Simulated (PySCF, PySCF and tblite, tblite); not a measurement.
**C₅H₆ClNO: a path driven as rotation about a bond, and NMR exchange**

Aim: the barrier and rate of rotation about a bond in C₅H₆ClNO (`C=CNC(=O)/C=C/Cl`), and what it does to NMR lines.

Programs: PySCF 2.14.0 with density-fitted response routines of our own, and tblite 0.8.0. All values are computed, except where a source is named. Atoms count from 0 throughout.

## 1. The starting structure

14 atoms, charge 0, multiplicity 1; geometry from: force field or distance geometry start.

Bonds of the start (Å): C0–C1 1.32, C0–H8 1.09, C0–H9 1.09, C1–H10 1.09, C1–N2 1.38, C3–C5 1.48, C3–O4 1.23, C5–C6 1.34, C5–H12 1.09, C6–Cl7 1.72, C6–H13 1.09, N2–C3 1.37, N2–H11 1.01.

## 2. GFN2-xTB relaxation, start minimum

What the job is given:

```
{"job": {"xc": "GFN2-xTB", "basis": "xTB", "kind": "relax"}, "charge": 0, "multiplicity": 1}
C     -2.967300     0.364800    -0.538700
C     -1.840500    -0.320300    -0.596900
N     -0.629900     0.209500    -0.186300
C      0.550700    -0.477600    -0.241000
O      0.680300    -1.641800    -0.613000
C      1.696200     0.314900     0.247800
C      2.914900    -0.238400     0.257900
Cl     4.312600     0.604800     0.805100
H     -3.900300    -0.094700    -0.860200
H     -3.028500     1.389700    -0.178200
H     -1.817800    -1.354100    -0.950400
H     -0.646000     1.163800     0.150400
H      1.535000     1.332700     0.593600
H      3.139900    -1.253800    -0.062200
```

Started as:

```
$ OMP_NUM_THREADS=1 python ens_run.py task.json out
```

This one command runs the whole study; its stages follow in the order run.

The log of the run:

```text
step      E/eV     max force
  0    -687.30816    1.246
  1    -687.33429    1.154
  2    -687.35302    0.296
  3    -687.35927    0.204
  4    -687.36195    0.232
  5    -687.36416    0.115
  6    -687.36552    0.124
  7    -687.36621    0.058
  8    -687.36654    0.067
  9    -687.36678    0.050
 10    -687.36706    0.063
 11    -687.36736    0.045
 12    -687.36754    0.033
 13    -687.36764    0.028
 14    -687.36772    0.026
 15    -687.36778    0.021
 16    -687.36782    0.017
 17    -687.36787    0.019
 18    -687.36791    0.021
 19    -687.36796    0.020
 20    -687.36800    0.017
 21    -687.36805    0.023
 22    -687.36810    0.028
 23    -687.36819    0.029
 24    -687.36830    0.033
 25    -687.36841    0.027
 26    -687.36851    0.029
 27    -687.36860    0.030
 28    -687.36867    0.021
 29    -687.36870    0.011
 30    -687.36871    0.006
 31    -687.36871    0.005
 32    -687.36872    0.004
 33    -687.36872    0.003
 34    -687.36872    0.003
```

The energy fell by 0.061 eV, and the atoms moved 0.04 Å (root mean square).

## 3. Relaxed scan, rotation

What the job is given:

```
{"job": {"xc": "GFN2-xTB", "basis": "xTB", "coordinate": [["t", [4, 3, 2, 1], 0.25], ["t", [4, 3, 2, 11], 0.25], ["t", [5, 3, 2, 1], 0.25], ["t", [5, 3, 2, 11], 0.25]], "kind": "drive"}, "charge": 0, "multiplicity": 1}
C     -2.983940     0.344777    -0.547191
C     -1.836814    -0.315501    -0.584494
N     -0.625921     0.223311    -0.182526
C      0.554247    -0.467116    -0.225906
O      0.634153    -1.611209    -0.622297
C      1.713729     0.318473     0.255261
C      2.922547    -0.234091     0.265033
Cl     4.326307     0.571451     0.793591
H     -3.898465    -0.114604    -0.869627
H     -3.046675     1.361069    -0.195224
H     -1.749396    -1.334020    -0.932657
H     -0.635297     1.175106     0.155937
H      1.550076     1.331615     0.590201
H      3.074771    -1.249732    -0.072237
```

The log of the run:

```text
point  coordinate     E/eV
  0     14.300     -687.33062
  1     28.800     -687.22189
  2     43.300     -687.05553
  3     58.300     -686.86092
  4     74.000     -686.69279
  5     90.100     -686.62699
  6    106.300     -686.71216
  7    121.800     -686.89540
  8    136.600     -687.08807
  9    151.000     -687.23192
 10    165.400     -687.30620
 11    179.900     -687.31874
```

The highest point is number 5, 16.2 kcal/mol above the first.

## 4. Nudged elastic band, leg 1

The job, as its differences from that of step 3:

```diff
@@ -1,2 +1,2 @@
-{"job": {"xc": "GFN2-xTB", "basis": "xTB", "coordinate": [["t", [4, 3, 2, 1], 0.25], ["t", [4, 3, 2, 11], 0.25], ["t", [5, 3, 2, 1], 0.25], ["t", [5, 3, 2, 11], 0.25]], "kind": "drive"}, "charge": 0, "multiplicity": 1}
+{"job": {"xc": "GFN2-xTB", "basis": "xTB", "kind": "neb"}, "charge": 0, "multiplicity": 1}
 C     -2.983940     0.344777    -0.547191
```

The log of the run:

```text
image   E - E0 / eV
  0       0.0000
  1       0.1236
  2       0.4816
  3       0.7435
  4       0.3767
  5       0.0961
  6       0.0469
```

The highest point is number 3, 17.1 kcal/mol above the first.

## 5. Saddle search, leg 1

What the job is given:

```
{"job": {"xc": "GFN2-xTB", "basis": "xTB", "kind": "saddle"}, "charge": 0, "multiplicity": 1}
C     -2.955893     0.229019    -0.229458
C     -1.716529    -0.189521    -0.021228
N     -0.577403     0.543009    -0.350984
C      0.658473    -0.153754    -0.527627
O      0.876515    -0.885813    -1.458100
C      1.620947     0.158551     0.540260
C      2.843039    -0.375434     0.527348
Cl     4.037812    -0.026636     1.680908
H     -3.799312    -0.341590     0.108779
H     -3.162176     1.160805    -0.727954
H     -1.507740    -1.122500     0.483616
H     -0.756333     1.223601    -1.080706
H      1.296360     0.851920     1.299775
H      3.142240    -1.071656    -0.244629
```

The log of the run:

```text
step      E/eV     max force
  0    -686.62521   0.0378
  1    -686.63009   0.0790
  2    -686.62773   0.0275
  3    -686.62997   0.0351
  4    -686.63104   0.0722
  5    -686.63059   0.0086
  6    -686.63111   0.0093
  7    -686.63134   0.0231
  8    -686.63135   0.0022
lowest wavenumbers (cm-1): -245.5 59.6 75.8 150.8 158.3 209.3
```

Point group C1; 1 imaginary mode, 246i cm⁻¹, carried by H11, C1, C5, N2. Steps downhill from it reached both ends.

## 6. Saddle search, other pyramid

What the job is given:

```
{"job": {"xc": "GFN2-xTB", "basis": "xTB", "kind": "saddle"}, "charge": 0, "multiplicity": 1}
C     -1.350497     2.812774     0.258001
C     -0.554248     1.986124    -0.402727
N     -0.581543     0.596511    -0.289838
C      0.646767    -0.106426    -0.505067
O      0.820470    -0.858935    -1.428914
C      1.645698     0.192161     0.531808
C      2.840864    -0.398468     0.504109
Cl     4.056273    -0.126382     1.656427
H     -1.339290     3.867709     0.061136
H     -2.046592     2.460509     1.000033
H      0.143917     2.342383    -1.147441
H     -1.070553     0.290501     0.544470
H      1.358425     0.892202     1.300180
H      3.100414    -1.100615    -0.277183
```

The log of the run:

```text
step      E/eV     max force
  0    -686.55868   0.4197
  1    -686.57323   0.1762
  2    -686.57566   0.0437
  3    -686.57576   0.0263
  4    -686.57578   0.0121
  5    -686.57578   0.0014
lowest wavenumbers (cm-1): -249.0 54.0 77.8 153.4 162.8 194.1
```

Point group C1; 1 imaginary mode, 249i cm⁻¹, carried by H11, C1, O4, H10. Steps downhill from it reached both ends.

## 7. Shieldings, start: B3LYP/pcSseg-1

What the job is given:

```
{"job": {"kind": "nmr", "xc": "B3LYP", "basis": "pcSseg-1", "pop": false}, "charge": 0, "multiplicity": 1}
C     -2.983940     0.344777    -0.547191
C     -1.836814    -0.315501    -0.584494
N     -0.625921     0.223311    -0.182526
C      0.554247    -0.467116    -0.225906
O      0.634153    -1.611209    -0.622297
C      1.713729     0.318473     0.255261
C      2.922547    -0.234091     0.265033
Cl     4.326307     0.571451     0.793591
H     -3.898465    -0.114604    -0.869627
H     -3.046675     1.361069    -0.195224
H     -1.749396    -1.334020    -0.932657
H     -0.635297     1.175106     0.155937
H      1.550076     1.331615     0.590201
H      3.074771    -1.249732    -0.072237
```

The log of the run:

```text
coarse grid: 12928 points
cycle   1  E = -784.0221247437  dE =  1.368e+00  |g| = 9.343e-01  |ddm| = 3.556e+00
cycle   2  E = -783.2748548079  dE =  7.473e-01  |g| = 2.097e+00  |ddm| = 3.190e+00
cycle   3  E = -784.1818745692  dE = -9.070e-01  |g| = 2.659e-01  |ddm| = 2.615e+00
cycle   4  E = -784.1950361961  dE = -1.316e-02  |g| = 1.240e-01  |ddm| = 2.960e-01
cycle   5  E = -784.1982480107  dE = -3.212e-03  |g| = 3.969e-02  |ddm| = 1.136e-01
cycle   6  E = -784.1986251218  dE = -3.771e-04  |g| = 1.123e-02  |ddm| = 3.877e-02
cycle   7  E = -784.1986514421  dE = -2.632e-05  |g| = 3.932e-03  |ddm| = 1.109e-02
cycle   8  E = -784.1986546973  dE = -3.255e-06  |g| = 1.104e-03  |ddm| = 3.754e-03
final grid: 122224 points
cycle   9  E = -784.2652413100  dE = -2.785e-05  |g| = 7.867e-03  |ddm| = 2.531e-02
cycle  10  E = -784.2652099411  dE =  3.137e-05  |g| = 1.461e-02  |ddm| = 1.788e-02
cycle  11  E = -784.2652542963  dE = -4.436e-05  |g| = 2.580e-03  |ddm| = 1.303e-02
cycle  12  E = -784.2652556167  dE = -1.320e-06  |g| = 2.654e-04  |ddm| = 2.278e-03
cycle  13  E = -784.2652556307  dE = -1.402e-08  |g| = 1.130e-04  |ddm| = 4.413e-04
cycle  14  E = -784.2652556335  dE = -2.711e-09  |g| = 4.245e-05  |ddm| = 1.305e-04
cycle  15  E = -784.2652556339  dE = -4.561e-10  |g| = 1.138e-05  |ddm| = 4.219e-05
converged SCF energy = -784.2652556339

GIAO shielding tensors (ppm)
atom      isotropic    diamagn.    paramagn.     s11        s22        s33       span
  0 C       85.521     254.191    -168.670    -11.010    106.899    160.673    171.684
  1 C       44.512     249.812    -205.300    -74.620     57.020    151.137    225.757
  2 N       94.248     330.098    -235.851     -4.759    124.508    162.994    167.754
  3 C       19.772     245.506    -225.733    -75.428     46.849     87.895    163.323
  4 O      -52.538     402.858    -455.396   -343.230   -188.859    374.475    717.704
  5 C       49.519     257.143    -207.625    -54.887     82.206    121.237    176.124
  6 C       27.789     248.581    -220.791    -80.725     37.333    126.759    207.484
  7 Cl     706.933    1144.115    -437.182    464.163    755.140    901.497    437.335
  8 H       27.302      27.978      -0.675     25.539     25.561     30.807      5.268
  9 H       27.295      31.915      -4.621     25.062     25.607     31.215      6.153
 10 H       24.445      31.108      -6.663     21.304     23.273     28.756      7.452
 11 H       25.670      37.235     -11.564     21.344     25.927     29.741      8.397
 12 H       26.081      32.787      -6.706     22.616     23.957     31.671      9.054
 13 H       24.240      29.496      -5.256     20.360     23.610     28.749      8.389
```

It took 33 s on 1 thread of Arm Neoverse N1, shared host; peak memory 0.78 GiB.

In short: HOMO -6.66 eV, LUMO -1.86 eV; dipole 2.92 D.

(Continued in part 2 of 2.)
